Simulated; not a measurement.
# LiAl4O: from a guess to a relaxed structure

Where does this trial cell of LiAl4O go when cell and atoms are let free?

Program: an electronic-structure code. Level of theory: DFT PBE, scalar-relativistic, plane waves, PAW. These are calculated values, not measurements.

### Step 1. The system as given

It takes space group Cmmm (No. 65, orthorhombic). The conventional cell has a = 6.756 Å, b = 7.026 Å, c = 3.227 Å, α = 90.00°, β = 90.00°, γ = 90.00°. Li (site symmetry mmm) has 6 Al at 2.12 to 2.14 Å as nearest neighbours. Al (site symmetry 2mm) is surrounded by 1 O at 2.00 Å and 2 Li at 2.12 Å. Around Al (site symmetry m2m) lie 2 O at 2.12 Å and 1 Li at 2.14 Å. Around O (site symmetry mmm) lie 6 Al at 2.00 to 2.12 Å.

As a file:

```cif
data_structure
_symmetry_space_group_name_H-M 'P 1'
_symmetry_Int_Tables_number 1
_cell_length_a 4.8738
_cell_length_b 4.8738
_cell_length_c 3.2275
_cell_angle_alpha 90.000
_cell_angle_beta 90.000
_cell_angle_gamma 92.249
_cell_volume 76.61
loop_
_atom_site_label
_atom_site_type_symbol
_atom_site_fract_x
_atom_site_fract_y
_atom_site_fract_z
_atom_site_occupancy
Li1 Li 0.00000 0.00000 0.50000 1
Al1 Al 0.79550 0.79550 0.00000 1
Al2 Al 0.69484 0.30516 0.50000 1
Al3 Al 0.20450 0.20450 0.00000 1
Al4 Al 0.30516 0.69484 0.50000 1
O1 O 0.50000 0.50000 0.00000 1
```

Recipe of the guess: species swapped into a database cell of LiFeF4 (Cmmm, No. 65), with O on the Fe sites and Al on the F sites. Lengths come from tabulated atomic sizes and are only a guess.

### Step 2. The guess as it stands, on a coarse mesh

The input, input.yaml:

```yaml
crystal:
  lattice:
    - [3.37797241, -3.51324321, 0.0]
    - [3.37797241, 3.51324321, 0.0]
    - [0.0, 0.0, 3.22748354]
  atoms:
    - { symbol: Li, position: [0.0, 0.0, 0.5] }
    - { symbol: Al, position: [0.79550177, 0.79550177, 0.0] }
    - { symbol: Al, position: [0.6948368, 0.3051632, 0.5] }
    - { symbol: Al, position: [0.20449823, 0.20449823, 0.0] }
    - { symbol: Al, position: [0.3051632, 0.6948368, 0.5] }
    - { symbol: O, position: [0.5, 0.5, 0.0] }
basis:
  ecutwfc: 420
kpoints:
  mp_grid: { grid: [4, 4, 6] }
hamiltonian:
  xc: pbe
scf:
  occupations: { method: gaussian, width: 0.1 }
  lower_state_search: "off"
output:
  forces: true
  stress: true
  eigenvalues: true
```

Run with:

```sh
$ dft run input.yaml --threads 1 --pin off --max-ram 2560MiB --backend cpu --events-out ev --progress --plain --runs-dir out
```

Log, cut to the lines that bear on the results:

```text
Warning: RAYON_NUM_THREADS=1 ignored (pool sized by the plan → 1); use --threads N
[...]
Pseudopotentials: kind: paw
Pseudopotential: Li, paw, valence charge 3, recommended cutoff 420 eV (normal), Li.paw
Pseudopotential: Al, paw, valence charge 3, recommended cutoff 420 eV (normal), Al.paw
Pseudopotential: O, paw, valence charge 6, recommended cutoff 420 eV (normal), O.paw
Functional definition: PBE
[...]
Crystal: 6 atoms, lattice volume = 76.605 Å³
Basis set: ecut = 420 eV, 1499 PW (Γ), exchange–correlation on 72×72×48 points (8 copies of the dense FFT grid, shifted against one another)
Bands: 17, of which v1, the nominal top of the filled ones, is band 11 counted from 1 (10 counted from 0)
Symmetry: 8 space group operations
[...]
--- Forces (eV/Å), atoms counted from 1 ---
  atom   1  Li     0.00000000     0.00000000     0.00000000
  atom   2  Al    -1.57396067     0.00000000     0.00000000
  atom   3  Al    -0.00000000    -0.15112761    -0.00000000
  atom   4  Al     1.57396067     0.00000000    -0.00000000
  atom   5  Al     0.00000000     0.15112761     0.00000000
  atom   6  O      0.00000000     0.00000000    -0.00000000
[...]
--- Stress (GPa, compression-positive) ---
       16.205601       0.000000       0.000000
        0.000000      16.263172      -0.000000
        0.000000      -0.000000      24.172307
  P = ⅓ Tr σ = 18.8804 GPa (188.804 kbar)
--- Band table (eV; the first three rows and the last of 28) ---
  k-point 0: bands = ["-37.5850", "-13.3857", "-0.4663", "-0.3171", "0.1520", "1.4294", "4.6575", "5.2325", "5.7348", "6.6697", "10.0627", "10.7785", "11.3045", "11.8420", "11.9839", "14.5444", "15.3553"]
[...]
```

It took 1.8 s on 1 thread of Intel Xeon Platinum 8488C (Sapphire Rapids), shared host; peak memory 0.38 GiB.

The probe gives pressure 18.9 GPa, largest force 1.57 eV/Å, gap on this mesh none (metal). A guess like this is first relaxed loosely on the coarse mesh.

### Step 3. Spin check on a coarse mesh

Edit input.yaml of step 2 so:

```diff
@@ -11,3 +11,3 @@
     - { symbol: Al, position: [0.3051632, 0.6948368, 0.5] }
-    - { symbol: O, position: [0.5, 0.5, 0.0] }
+    - { symbol: O, position: [0.5, 0.5, 0.0], spin: 1.0 }
 basis:
@@ -25 +25,4 @@
   eigenvalues: true
+  populations: true
+magnetization:
+  spin_polarized: true
```

Run with:

```sh
$ dft run input.yaml --threads 1 --pin off --max-ram 2560MiB --backend cpu --events-out ev --progress --plain --runs-dir out
```

Log, cut to the lines that bear on the results:

```text
[...]
SCF converged after 15 iterations
Magnetization: -0.0000 μB (10.5000 up, 10.5000 down)
Absolute magnetization: 0.0000 μB (∫|ρ↑−ρ↓|, with the PAW one-centre terms)
Spin contamination: 0.0000 ħ² per cell (⟨S²⟩ above its minimum at these occupations)
[...]
--- Löwdin populations: 6 sites ---
  site symbol       q [e]    m [muB]
     0     Li      2.2683     0.0000
     1     Al      3.1030    -0.0000
     2     Al      2.7165     0.0000
     3     Al      3.1030    -0.0000
     4     Al      2.7165     0.0000
     5      O      6.7713    -0.0000
  spilling = 0.015315 (of n_electrons = 21.000000)
```

Wall time 6 s (1 thread of Intel Xeon Platinum 8488C (Sapphire Rapids), shared host); peak memory 0.41 GiB.

Site by site:

```
atom  Löwdin electrons
 Li1              2.27
 Al2              3.10
 Al3              2.72
 Al4              3.10
 Al5              2.72
  O6              6.77
```

The Löwdin counts miss 0.32 of the 21 electrons, which the atomic orbitals do not span, so they are no charges.

The same cell is solved with trial moments on O. The largest site moment that stays is 0.00 μB and the cell's total 0.00 μB. The workflow keeps spin only above 0.25 μB on a site, so the next run goes without spin.

[end of part 1 of 4]
